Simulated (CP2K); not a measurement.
**GFN1-xTB run of C2H4AlFSi (SMILES [F][Al]1[CH]=[C]1[SiH3])**

Aim: the vertical electron affinity of C2H4AlFSi at GFN1-xTB, from 2 runs. 

The calculation is run with CP2K 2026.2.

2 further runs of the same task are left out: 2 set aside as unsound or not needed.

## (1) The molecule

C2H4AlFSi has 9 atoms, charge 0, and is taken as a singlet. SMILES: `[F][Al]1[CH]=[C]1[SiH3]`. Geometry: a GFN2-xTB relaxation, a rough one for these elements and not checked as a minimum.

Bond lengths: F1–Al2 1.652 Å, Al2–C3 1.918 Å, Al2–C4 1.934 Å, C3–C4 1.403 Å, C4–Si5 1.891 Å, C3–H6 1.091 Å, Si5–H7 1.465 Å, Si5–H8 1.466 Å, Si5–H9 1.467 Å. Some angles: F1–Al2–C3 157.0°, F1–Al2–C4 160.2°, C3–Al2–C4 42.7°, Al2–C3–C4 69.2°, Al2–C4–C3 68.0°, Al2–C4–Si5 165.8°, C3–C4–Si5 126.1°, Al2–C3–H6 168.1°, C4–C3–H6 122.6°, C4–Si5–H7 108.3°.

## (2) Energy and gradient at GFN1-xTB

molecule.xyz

```xyz
9

F      2.745800    -2.688310    -0.370570
Al     1.791430    -1.345470    -0.241750
C      1.378490     0.525280    -0.150740
C      0.213210    -0.247900    -0.032280
Si    -1.545380     0.412090     0.188360
H      1.367310     1.615880    -0.115520
H     -2.327040    -0.593820     0.910900
H     -2.120980     0.656740    -1.137510
H     -1.502850     1.665500     0.949130
```

run.inp

```
&GLOBAL
 PROJECT run
 RUN_TYPE ENERGY_FORCE
 PRINT_LEVEL MEDIUM
&END GLOBAL
&FORCE_EVAL
 METHOD Quickstep
 &DFT
  &QS
   METHOD XTB
   EPS_DEFAULT 1.0E-10
   &XTB
    GFN_TYPE TBLITE
    &TBLITE
     METHOD GFN1
    &END TBLITE
    CHECK_ATOMIC_CHARGES F
   &END XTB
  &END QS
  &POISSON
   PERIODIC NONE
   POISSON_SOLVER ANALYTIC
  &END POISSON
  &SCF
   SCF_GUESS ATOMIC
   EPS_SCF 1.0E-07
   MAX_SCF 150
   ADDED_MOS 2
   &DIAGONALIZATION
    ALGORITHM STANDARD
   &END DIAGONALIZATION
   &MIXING
    METHOD DIRECT_P_MIXING
    ALPHA 0.4
   &END MIXING
   &SMEAR ON
    METHOD FERMI_DIRAC
    ELECTRONIC_TEMPERATURE [K] 300
   &END SMEAR
  &END SCF
  &PRINT
   &MOMENTS
    PERIODIC F
    REFERENCE COM
    MAX_MOMENT 1
   &END MOMENTS
   &MO ON
    ENERGIES T
    OCCUPATION_NUMBERS T
    NDIGITS 6
    &EACH
     QS_SCF 0
    &END EACH
    ADD_LAST NUMERIC
   &END MO
   &HIRSHFELD OFF
   &END HIRSHFELD
  &END PRINT
 &END DFT
 &SUBSYS
  &CELL
   ABC 21.1 20.4 18.1
   PERIODIC NONE
  &END CELL
  &TOPOLOGY
   COORD_FILE_NAME molecule.xyz
   COORD_FILE_FORMAT XYZ
   &CENTER_COORDINATES
   &END CENTER_COORDINATES
  &END TOPOLOGY
 &END SUBSYS
 &PRINT
  &FORCES ON
  &END FORCES
 &END PRINT
&END FORCE_EVAL
```

On the command line:

```
$ OMP_NUM_THREADS=1 cp2k.psmp -i run.inp -o run.out
```

Output:

```text
CP2K| version string:                                       CP2K version 2026.2
[...]
 GLOBAL| Method name                                                        CP2K
[...]
 GLOBAL| Run type                                                   ENERGY_FORCE
[...]
                             - Atoms:                                          9
[...]
                             - Spherical basis functions:                     38
[...]
 Number of electrons:                                                         26
[...]
  *** SCF run converged in    16 steps ***
[...]
  Fermi energy:                                                -0.34938650365650
[...]
 TB_DIPOLE| Moment [Debye]         -0.01586129       0.56525459      -0.00703469
 TB_DIPOLE| Derivative [a.u.]       0.00000000       0.00000000       0.00000000
[...]
 ENERGY| Total FORCE_EVAL ( QS ) energy [hartree]            -14.575123947163787
 FORCES| Atomic forces [hartree/bohr]
 FORCES|   Atom     x               y               z               |f|
 FORCES|      1 -1.97381984E-03  6.30604138E-03  3.42437158E-04   6.61659926E-03
 FORCES|      2 -6.35556454E-03 -4.03307911E-03  2.67316545E-04   7.53195764E-03
 FORCES|      3  3.62796244E-02  7.80769958E-03 -4.32701169E-03   3.73616695E-02
 FORCES|      4 -2.55179838E-02 -1.31919149E-02  3.01762625E-03   2.88842550E-02
 FORCES|      5  6.29733982E-03 -2.10423509E-03 -8.82565983E-04   6.69800096E-03
 FORCES|      6 -5.86976808E-03  6.09045695E-03  1.70390848E-03   8.62850783E-03
 FORCES|      7 -1.95110899E-04  2.95977560E-03 -1.74391254E-03   3.44086774E-03
 FORCES|      8 -9.41014502E-04 -7.80320719E-04  4.31616355E-03   4.48594210E-03
 FORCES|      9 -1.72370257E-03 -3.05442368E-03 -2.69396177E-03   4.42245233E-03
 FORCES| Sum    -1.23599048E-17 -1.07552856E-16  3.46944695E-17
 FORCES| Total atomic force                                       1.13684169E-16
[...]
```

It took 0.27 s on 1 thread of Arm Neoverse V1, shared host.

## (3) The doublet anion, same level

molecule.xyz is that of step 2.

gas.inp

```
&GLOBAL
    PROJECT gas
    RUN_TYPE ENERGY_FORCE
    PRINT_LEVEL MEDIUM
&END

&FORCE_EVAL
    METHOD QS
    &DFT
        CHARGE -1
        MULTIPLICITY 2
        SPIN_POLARIZED T
        &QS
            METHOD XTB
            EPS_DEFAULT 1.0E-10
            &XTB
                GFN_TYPE TBLITE
                &TBLITE
                    METHOD GFN1
                &END
                CHECK_ATOMIC_CHARGES F
            &END
        &END
        &POISSON
            PERIODIC NONE
            POISSON_SOLVER ANALYTIC
        &END
        &SCF
            SCF_GUESS ATOMIC
            EPS_SCF 1.0E-07
            MAX_SCF 150
            ADDED_MOS 2
            &DIAGONALIZATION
                ALGORITHM STANDARD
            &END
            &MIXING
                METHOD DIRECT_P_MIXING
                ALPHA 0.4
            &END
            &SMEAR ON
                METHOD FERMI_DIRAC
                ELECTRONIC_TEMPERATURE [K] 300
            &END
        &END
        &PRINT
            &MOMENTS
                PERIODIC F
                REFERENCE COM
                MAX_MOMENT 1
            &END
            &MO ON
                ENERGIES T
                OCCUPATION_NUMBERS T
                NDIGITS 6
                &EACH
                    QS_SCF 0
                &END
                ADD_LAST NUMERIC
            &END
            &HIRSHFELD OFF
            &END
        &END
    &END
    &SUBSYS
        &CELL
            ABC 21.1 20.4 18.1
            PERIODIC NONE
        &END
        &TOPOLOGY
            COORD_FILE_NAME molecule.xyz
            COORD_FILE_FORMAT XYZ
            &CENTER_COORDINATES
            &END
        &END
    &END
    &PRINT
        &FORCES ON
        &END
    &END
&END
```

On the command line:

```
$ OMP_NUM_THREADS=1 cp2k.psmp -i gas.inp > gas.out 2>&1
```

Output:

```text
CP2K| version string:                                       CP2K version 2026.2
[...]
 GLOBAL| Method name                                                        CP2K
[...]
 GLOBAL| Run type                                                   ENERGY_FORCE
[...]
                             - Atoms:                                          9
[...]
                             - Spherical basis functions:                     38
[...]
 Number of electrons:                                                         14
[...]
  *** SCF run converged in    17 steps ***
[...]
  Fermi energy:                                                -0.12405147101319
[...]
 TB_DIPOLE| Moment [Debye]          0.36199240      -0.15556946      -0.07019443
 TB_DIPOLE| Derivative [a.u.]       0.00000000       0.00000000       0.00000000
[...]
 ENERGY| Total FORCE_EVAL ( QS ) energy [hartree]            -14.804200049681166
 FORCES| Atomic forces [hartree/bohr]
 FORCES|   Atom     x               y               z               |f|
 FORCES|      1  3.73325832E-02 -4.88168424E-02 -4.78223405E-03   6.16415090E-02
 FORCES|      2  9.85752619E-03 -2.42630582E-02 -2.77856914E-03   2.63360449E-02
 FORCES|      3  2.32377348E-03  3.14025095E-02 -1.16939602E-04   3.14885884E-02
 FORCES|      4 -5.79054919E-02  3.44714875E-02  6.81183361E-03   6.77327876E-02
 FORCES|      5  3.09350347E-02 -5.73860518E-03 -3.97833348E-03   3.17133268E-02
 FORCES|      6 -7.72569971E-03  1.00347094E-02  2.24505438E-03   1.28616523E-02
 FORCES|      7 -2.34522250E-03  5.95268628E-03 -2.31750090E-03   6.80480367E-03
 FORCES|      8 -3.65616173E-03 -1.33188252E-04  7.64946452E-03   8.47936113E-03
 FORCES|      9 -8.81634171E-03 -2.90969870E-03 -2.73277533E-03   9.67792792E-03
 FORCES| Sum    -8.84708973E-17  1.71737624E-16  6.93889390E-18
 FORCES| Total atomic force                                       1.93310785E-16
[...]
```

Run time: 0.3 s. Hardware: 1 thread of Arm Neoverse V1, shared host.

## (4) Outcome

At GFN1-xTB:

| quantity | value |
| --- | --- |
| singlet C2H4AlFSi: total energy | -14.57512 Eh |
| singlet C2H4AlFSi: dipole moment (from atomic charges alone) | 0.57 D |
| singlet C2H4AlFSi: HOMO energy | -9.98 eV |
| singlet C2H4AlFSi: LUMO energy | -9.03 eV |
| singlet C2H4AlFSi: HOMO–LUMO gap | 0.96 eV |
| singlet C2H4AlFSi: largest force on an atom | 1.921 eV/Å |
| doublet anion: total energy | -14.80420 Eh |
| doublet anion: HOMO energy (highest over α and β) | -3.53 eV |
| doublet anion: LUMO energy (lowest over α and β) | -3.22 eV |
| doublet anion: largest force on an atom | 3.483 eV/Å |
| vertical electron affinity (to the doublet anion) | 6.233 eV |

At fixed nuclei the extra electron is bound by 6.23 eV (601 kJ/mol). The largest force (singlet C2H4AlFSi) is 1.92 eV/Å: the shape isn't a stationary point for this species at this level. A minimal valence basis can't be trusted even for the sign of an electron affinity. No empirical shift is applied, and without it xTB methods put this difference several eV too high. The dipole (singlet C2H4AlFSi) comes from point charges on the atoms alone, without atomic dipoles, so it is partial.
